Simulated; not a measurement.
# Hf3TiO8: the cell at several levels of theory

Cell and atoms of Hf3TiO8, rutile host are relaxed in turn with PBE, r2SCAN and PBEsol. This is a trial cell built on a prototype, not taken from a measured structure, and it needn't be the compound's ground state.

Code: an electronic-structure code. PAW datasets, plane waves, zero pressure. No spin polarisation. The prototype was imposed, so other structures may be more stable.

### 1 The cell

This is the cell as the run starts from it, not yet at rest; its lengths are not the crystal's.

It is orthorhombic, Cmmm (No. 65); conventional cell a = 7.331 Å, b = 7.331 Å, c = 6.979 Å, 15.63 Å³ an atom. Around Hf lie 6 O at 2.24–2.25 Å; around O lie 3 Hf at 2.24–2.25 Å; around O lie 2 Hf at 2.24–2.25 Å and 1 Ti at 2.25 Å; around Ti lie 6 O at 2.24–2.25 Å.

As a file:

```xyz
12
Lattice="3.6656 -3.6656 0.0000 3.6656 3.6656 0.0000 0.0000 0.0000 6.9792" Properties=species:S:1:pos:R:3 pbc="T T T"
Hf    3.6656    0.0000    0.0000
Hf    0.0000    0.0000    5.2344
O     1.4224    0.0000    0.0000
O     5.9087    0.0000    0.0000
O     3.6656   -1.4224    5.2344
O     3.6656    1.4224    5.2344
Ti    3.6656    0.0000    3.4896
Hf    0.0000    0.0000    1.7448
O     1.4224    0.0000    3.4896
O     5.9087    0.0000    3.4896
O     3.6656   -1.4224    1.7448
O     3.6656    1.4224    1.7448
```

### 2 PBE: cell and atoms

File input.yaml:

```yaml
crystal:
  lattice:
    - [3.6655747, -3.6655747, 0.0]
    - [3.6655747, 3.6655747, 0.0]
    - [0.0, 0.0, 6.97922791]
  atoms:
    - { symbol: Hf, position: [0.5, 0.5, 0.0] }
    - { symbol: Hf, position: [0.0, 0.0, 0.75] }
    - { symbol: O, position: [0.1940277, 0.1940277, 0.0] }
    - { symbol: O, position: [0.8059723, 0.8059723, 0.0] }
    - { symbol: O, position: [0.6940277, 0.3059723, 0.75] }
    - { symbol: O, position: [0.3059723, 0.6940277, 0.75] }
    - { symbol: Ti, position: [0.5, 0.5, 0.5] }
    - { symbol: Hf, position: [0.0, 0.0, 0.25] }
    - { symbol: O, position: [0.1940277, 0.1940277, 0.5] }
    - { symbol: O, position: [0.8059723, 0.8059723, 0.5] }
    - { symbol: O, position: [0.6940277, 0.3059723, 0.25] }
    - { symbol: O, position: [0.3059723, 0.6940277, 0.25] }
kpoints:
  mp_grid: { grid: [4, 4, 4] }
hamiltonian:
  xc: pbe
scf:
  occupations: { method: fermi_dirac, width: 0.02 }
relax:
  f_tol: 0.005
  cell: {}
```

The log of the run:

```text
Engine: dft, x86_64-unknown-linux-gnu
Pseudopotentials: kind: paw
Pseudopotential: Hf, paw, valence charge 26, recommended cutoff 420 eV (normal), Hf.paw
Pseudopotential: O, paw, valence charge 6, recommended cutoff 420 eV (normal), O.paw
Pseudopotential: Ti, paw, valence charge 12, recommended cutoff 420 eV (normal), Ti.paw
Functional definition: PBE
  parameter kappa = 0.804
  parameter beta = 0.06672455060314922
  exchange = pbe_x(kappa = kappa, mu = beta*pi^2/3)
  correlation = pbe_c(beta = beta)
Crystal: 12 atoms, lattice volume = 187.552 Å³
Basis set: ecut = 420 eV, 3679 PW (Γ), exchange–correlation on 72×72×96 points (8 copies of the dense FFT grid, shifted against one another)
Bands: 83, of which v1, the nominal top of the filled ones, is band 69 counted from 1 (68 counted from 0)
Symmetry: 8 space group operations
Space group: Cmmm (ITA 65), of the structure as read, at distance tolerance 5.7e-5 Å
k-points: 21 of 64
Non-local potential: Hf, projectors of the file, l = 0: 3, l = 1: 2, l = 2: 2, l = 3: 3
Non-local potential: O, projectors of the file, l = 0: 2, l = 1: 2, l = 2: 1
Non-local potential: Ti, projectors of the file, l = 0: 3, l = 1: 2, l = 2: 3, l = 3: 1
PAW form: soft (Blöchl's): semilocal exchange-correlation on the pseudo side does not see the compensation charge
PAW one-centre angular grid: Hf, 590 points (default); XC on 64 Gauss nodes
PAW one-centre angular grid: O, 110 points (default); XC on 64 Gauss nodes
PAW one-centre angular grid: Ti, 590 points (default); XC on 64 Gauss nodes
Initial density: superposition of atomic densities (neutral atoms: chi_scale 0, normalization atom), corrected by the library's trained network
Initial wavefunctions: pseudopotential atomic-orbital guess
Functional: x = pbe(κ = 0.804, μ = 0.2195149727645171), c = pbe(β = 0.06672455060314922)
SCF iter   1: F=—  HF=-54218.241327 eV  |F-HF|=—  |Δ(HF+E_count)|=         —  Δρ=4.91e-3  dr2=5.52e-2  ethr=1.77e-3  ⟨swp⟩=4.2  Hψ=5276  notcnv=0  defer=2
preconditioner: auto → Resta (q_TF=auto, 2.592 Å⁻¹)  ε∞=5.1  [insulator: Δε(μ)=1.351 eV  Ē_g=14.916 eV  σ=0.020 eV  W_gap=1.00  n_scr=56 (ndim 8)  ℏωp=30.2 eV  f_vac=0.125  D(μ)=0.00/eV (n_scr^D=0)  ε∞_Penn≈5.1]
SCF iter   2: F=—  HF=-54218.245943 eV  |F-HF|=—  |Δ(HF+E_count)|=   4.62e-3  Δρ=4.90e-3  dr2=5.79e-2  ethr=4.00e-5  ⟨swp⟩=3.0  Hψ=3609  notcnv=0  defer=189
SCF iter   3: F=—  HF=-54218.240678 eV  |F-HF|=—  |Δ(HF+E_count)|=   5.27e-3  Δρ=1.56e-3  dr2=3.89e-3  ethr=4.00e-5  ⟨swp⟩=2.3  Hψ=2133  notcnv=0  defer=189
SCF iter   4: F=—  HF=-54218.240974 eV  |F-HF|=—  |Δ(HF+E_count)|=   2.96e-4  Δρ=8.74e-4  dr2=1.71e-3  ethr=2.82e-6  ⟨swp⟩=2.0  Hψ=2983  notcnv=0  defer=189
SCF iter   5: F=—  HF=-54218.240954 eV  |F-HF|=—  |Δ(HF+E_count)|=   2.03e-5  Δρ=1.90e-4  dr2=7.04e-5  ethr=1.24e-6  ⟨swp⟩=2.0  Hψ=2058  notcnv=0  defer=189
SCF iter   6: F=—  HF=-54218.240593 eV  |F-HF|=—  |Δ(HF+E_count)|=   3.61e-4  Δρ=1.25e-4  dr2=3.25e-5  ethr=5.10e-8  ⟨swp⟩=2.0  Hψ=3042  notcnv=0  defer=189
SCF iter   7: F=—  HF=-54218.240591 eV  |F-HF|=—  |Δ(HF+E_count)|=   1.37e-6  Δρ=4.04e-5  dr2=3.96e-6  ethr=2.36e-8  ⟨swp⟩=2.0  Hψ=2662  notcnv=0  defer=189
SCF iter   8: F=—  HF=-54218.240593 eV  |F-HF|=—  |Δ(HF+E_count)|=   1.19e-6  Δρ=1.52e-5  dr2=4.73e-7  ethr=2.87e-9  ⟨swp⟩=2.0  Hψ=2081  notcnv=0  defer=189
SCF iter   9: F=—  HF=-54218.240593 eV  |F-HF|=—  |Δ(HF+E_count)|=   3.52e-7  Δρ=8.28e-6  dr2=1.12e-7  ethr=7.25e-11  ⟨swp⟩=4.0  Hψ=6039  notcnv=0
SCF iter  10: F=-54218.240593 eV  HF=-54218.240593 eV  |F-HF|=6.21e-9  |Δ(HF+E_count)|=   4.75e-8  Δρ=2.20e-6  dr2=1.30e-8  ethr=7.25e-11  ⟨swp⟩=4.0  Hψ=5483  notcnv=0
SCF 1 converged in 10 iterations: F = -54218.240593 eV  dr2 = 1.30e-8
relax step   1: F+E_penalty+E_count = -54218.24059293 eV  Δ(F+E_penalty+E_count) = +0.000e0 eV  max|allowed force component| = 7.166e-1 eV/Å  Δτ_max = 0.0000 Å  P = -30.374 GPa  Ω = 187.552 Å³  (10 SCF iters, dr2 threshold 1.00e-7 eV, accepted)
[... from here on, the SCF cycles and remarks between the steps are left out ...]
relax step   2: F+E_penalty+E_count = -54221.87043926 eV  Δ(F+E_penalty+E_count) = -3.630e0 eV  max|allowed force component| = 6.745e-1 eV/Å  Δτ_max = 0.0185 Å  P = -18.493 GPa  Ω = 166.084 Å³  energy of the carried Pulay correction = +7.951e-2 eV  (11 SCF iters, dr2 threshold 1.20e-6 eV, accepted)
relax step   3: F+E_penalty+E_count = -54223.25158882 eV  Δ(F+E_penalty+E_count) = -1.381e0 eV  max|allowed force component| = 5.042e-1 eV/Å  Δτ_max = 0.0779 Å  P = +2.230 GPa  Ω = 146.980 Å³  energy of the carried Pulay correction = +1.589e-1 eV  (10 SCF iters, dr2 threshold 1.20e-6 eV, accepted)
relax step   4: F+E_penalty+E_count = -54223.28023254 eV  Δ(F+E_penalty+E_count) = -2.864e-2 eV  max|allowed force component| = 1.445e-1 eV/Å  Δτ_max = 0.0198 Å  P = -0.533 GPa  Ω = 148.447 Å³  energy of the carried Pulay correction = +1.525e-1 eV  (7 SCF iters, dr2 threshold 1.20e-6 eV, accepted)
relax step   5: F+E_penalty+E_count = -54223.28453074 eV  Δ(F+E_penalty+E_count) = -4.298e-3 eV  max|allowed force component| = 4.227e-2 eV/Å  Δτ_max = 0.0069 Å  P = -0.139 GPa  Ω = 148.081 Å³  energy of the carried Pulay correction = +1.541e-1 eV  (5 SCF iters, dr2 threshold 1.20e-6 eV, accepted)
relax step   6: F+E_penalty+E_count = -54223.28520010 eV  Δ(F+E_penalty+E_count) = -6.694e-4 eV  max|allowed force component| = 1.660e-2 eV/Å  Δτ_max = 0.0014 Å  P = +0.038 GPa  Ω = 147.947 Å³  energy of the carried Pulay correction = +1.547e-1 eV  (6 SCF iters, dr2 threshold 1.12e-7 eV, accepted)
relax step   7: F+E_penalty+E_count = -54223.28512828 eV  Δ(F+E_penalty+E_count) = +7.181e-5 eV  max|allowed force component| = 1.088e-3 eV/Å  Δτ_max = 0.0008 Å  P = +0.001 GPa  Ω = 147.969 Å³  energy of the carried Pulay correction = +1.546e-1 eV  (6 SCF iters, dr2 threshold 1.72e-8 eV, accepted)
relax step   8: F+E_penalty+E_count = -54223.23635934 eV  Δ(F+E_penalty+E_count) = +4.877e-2 eV  max|allowed force component| = 4.237e-4 eV/Å  Δτ_max = 0.0000 Å  P = -0.689 GPa  Ω = 147.969 Å³  stress off target by 6.94e-1 GPa  SCF on the basis re-selected at this cell (its energy is not comparable with the rows above)  (9 SCF iters)
relax step   9: F+E_penalty+E_count = -54223.23965554 eV  Δ(F+E_penalty+E_count) = -3.296e-3 eV  max|allowed force component| = 6.432e-3 eV/Å  Δτ_max = 0.0011 Å  P = +0.036 GPa  Ω = 147.450 Å³  energy of the carried Pulay correction = +2.241e-3 eV  (5 SCF iters, dr2 threshold 1.20e-6 eV, accepted)
relax step  10: F+E_penalty+E_count = -54223.23954763 eV  Δ(F+E_penalty+E_count) = +1.079e-4 eV  max|allowed force component| = 1.807e-4 eV/Å  Δτ_max = 0.0001 Å  P = +0.002 GPa  Ω = 147.477 Å³  energy of the carried Pulay correction = +2.127e-3 eV  (6 SCF iters, dr2 threshold 7.25e-9 eV, accepted)
relax step  11: F+E_penalty+E_count = -54223.23683306 eV  Δ(F+E_penalty+E_count) = +2.715e-3 eV  max|allowed force component| = 2.494e-4 eV/Å  Δτ_max = 0.0000 Å  P = -0.020 GPa  Ω = 147.477 Å³  stress off target by 2.30e-2 GPa  SCF on the basis re-selected at this cell (its energy is not comparable with the rows above)  (6 SCF iters)
basis re-selected at this cell: Δ(F+E_penalty+E_count) = +2.715e-3 eV, ΔP = -0.021 GPa vs the last step (what re-selecting the basis moved, of the pressure what is left beyond the Pulay correction that the steps carried, after the strain that the cell walked since its last selection, with what the two solves' SCF thresholds leave and, on support functions, any second-order correction that the steps lacked; it is no measure of the basis error at this ecutwfc). This SCF's stress stands 2.30e-2 GPa from its target on what of the cell is left free (relax.cell.stress_tol is 5.00e-2 GPa) and its largest allowed force component is 2.49e-4 eV/Å (relax.f_tol is 5.00e-3 eV/Å): within both
SCF converged after 6 iterations
Free energy (F): -54223.236833 eV
Harris-Foulkes:  -54223.236833 eV  (|F-HF|=0.00e0)
Internal energy: -54223.236833 eV  (E = F + TS)
E sigma→0 (E₀):  -54223.236833 eV
Fermi energy:    12.650553 eV
--- Per-component energies (eV) ---
  E_band       = -457.376759
  E_kinetic    = 2931.025368
  E_local      = -21713.391902  (includes V_loc(G=0)·N_el)
  E_nonlocal   = -3342.655678
  E_hartree    = 9759.085630
  E_xc         = -1587.011114
  E_vxc        = -1672.419935  (∫ρ·V_xc dr)
  E_paw        = -23091.236180  (= ΣΔE_a)
  E_vpaw       = 3821.875290  (= ΣTr[D̂ρ^β])
  E_aug_tail   = 0.020027  (compensation charges beyond the density's cutoff)
  E_ewald      = -17179.072984
  E_smearing   = -0.000000  (= −TS)
  E_closure    = -0.000000  (closes the sum)
  Σ components = -54223.236833   (vs F -54223.236833, Δ=0.00e0)
--- Forces (eV/Å), atoms counted from 1 ---
  atom   1  Hf     0.00000000    -0.00000000     0.00000000
  atom   2  Hf     0.00000000    -0.00000000     0.00018571
  atom   3  O      0.00024942    -0.00000000     0.00000000
  atom   4  O     -0.00024942     0.00000000     0.00000000
  atom   5  O      0.00000000    -0.00022822     0.00021383
  atom   6  O     -0.00000000     0.00022822     0.00021383
  atom   7  Ti     0.00000000    -0.00000000     0.00000000
  atom   8  Hf    -0.00000000     0.00000000    -0.00018571
  atom   9  O     -0.00001964    -0.00000000     0.00000000
  atom  10  O      0.00001964     0.00000000     0.00000000
  atom  11  O      0.00000000    -0.00022822    -0.00021383
  atom  12  O     -0.00000000     0.00022822    -0.00021383
  max |Σ_I F_I| component: 5.20e-18 eV/Å
--- Stress (GPa, compression-positive) ---
       -0.021428      -0.000000      -0.000000
       -0.000000      -0.022955      -0.000000
       -0.000000      -0.000000      -0.014320
  P = ⅓ Tr σ = -0.0196 GPa (-0.196 kbar)
--- Band table (eV; the first three rows and the last of 21) ---
  k-point 0: bands = ["-49.2433", "-49.1590", "-49.1349", "-45.4959", "-21.7701", "-21.6986", "-21.6748", "-18.3540", "-18.1127", "-18.0966", "-18.0204", "-17.9161", "-17.8775", "-17.8746", "-17.8490", "-17.6881", "-6.3187", "-5.5034", "-5.2578", "-5.0139", "-4.9925", "-4.8472", "-4.5505", "-4.5172", "0.8852", "0.8861", "0.9022", "0.9154", "0.9182", "0.9292", "0.9351", "0.9816", "0.9933", "0.9935", "1.0013", "1.0042", "1.0047", "1.0092", "1.0149", "1.0275", "1.0395", "1.0418", "1.0527", "1.0558", "1.0886", "5.8857", "6.4056", "7.0673", "7.2836", "7.4416", "7.8382", "7.8636", "7.9502", "8.1234", "8.1930", "8.2150", "8.8680", "9.2327", "9.3520", "9.4057", "9.4215", "9.5241", "9.7313", "10.1059", "10.4670", "10.6916", "10.9382", "10.9977", "11.3953", "13.9303", "14.2829", "14.3999", "14.9661", "15.8691", "16.2922", "16.6308", "16.8315", "16.9168", "17.1416", "17.1521", "17.7024", "17.8982", "17.9306"]
[... 3 lines left out ...]
--- Relaxed structure (9 steps of the walk, 9 accepted, 2 SCFs on fresh bases) ---
  F+E_penalty+E_count = -54223.23683306 eV   max|allowed force component| = 2.494e-4 eV/Å   (the final SCF, on the basis selected at the relaxed cell)
  cell:  # Å, volume = 147.4767 Å³
    - [3.404814213891793, -3.4106174570413756, 0.0]
    - [3.404814213891793, 3.4106174570413756, 0.0]
    - [0.0, 0.0, 6.349902135422274]
  atoms:
    - { symbol: Hf, position: [0.5, 0.5, -9.183273637438126e-21] }
    - { symbol: Hf, position: [1.7446374102729302e-19, 1.830906456608722e-19, 0.745413004768002] }
    - { symbol: O, position: [0.19454743397003418, 0.19454743397003418, -9.183273637438126e-21] }
    - { symbol: O, position: [0.805452566029966, 0.805452566029966, -9.183273637438126e-21] }
    - { symbol: O, position: [0.6905560432878235, 0.3094439567121767, 0.7380922403042399] }
    - { symbol: O, position: [0.3094439567121767, 0.6905560432878235, 0.7380922403042399] }
    - { symbol: Ti, position: [0.5, 0.5, 0.5] }
    - { symbol: Hf, position: [1.744637410272927e-19, 1.830906456608719e-19, 0.25458699523199824] }
    - { symbol: O, position: [0.20421740217643342, 0.20421740217643342, 0.5] }
    - { symbol: O, position: [0.7957825978235669, 0.7957825978235669, 0.5] }
    - { symbol: O, position: [0.6905560432878235, 0.3094439567121767, 0.26190775969576013] }
    - { symbol: O, position: [0.3094439567121767, 0.6905560432878235, 0.26190775969576013] }
```

Wall time 35 s (1 × NVIDIA H100 80GB HBM3 with 2 threads of AMD EPYC 7R13 (Zen 3), shared host); peak host memory 1.1 GiB.

Ionic steps:

```csv
step,energy change (meV/atom),largest force (eV/Å),pressure (GPa),volume (Å³/atom)
1,0.0,0.7166,-30.37,15.629
2,-302.5,0.6745,-18.49,13.840
3,-417.6,0.5042,2.23,12.248
4,-420.0,0.1445,-0.53,12.371
5,-420.3,0.0423,-0.14,12.340
6,-420.4,0.0166,0.04,12.329
7,-420.4,0.0011,0.00,12.331
8,-416.3,0.0004,-0.69,12.331
9,-416.6,0.0064,0.04,12.288
10,-416.6,0.0002,0.00,12.290
11,-416.4,0.0002,-0.02,12.290
```

Steps 8, 11 solve the same cell on a plane-wave basis chosen anew, so the energy can jump there without a move.

The table lists every geometry solved, with passes on a fresh basis, whose energies don't compare exactly with the rows above.

|  | before | after | change |
| --- | --- | --- | --- |
| a (Å) | 7.331 | 6.810 | -7.11 % |
| b (Å) | 7.331 | 6.821 | -6.96 % |
| c (Å) | 6.979 | 6.350 | -9.02 % |
| volume (Å³/atom) | 15.629 | 12.290 | -21.37 % |
| shortest distance (Å) | 2.243 | 1.994 | -11.11 % |
| space group | Cmmm | Cmmm | same |

[end of part 1 of 3]
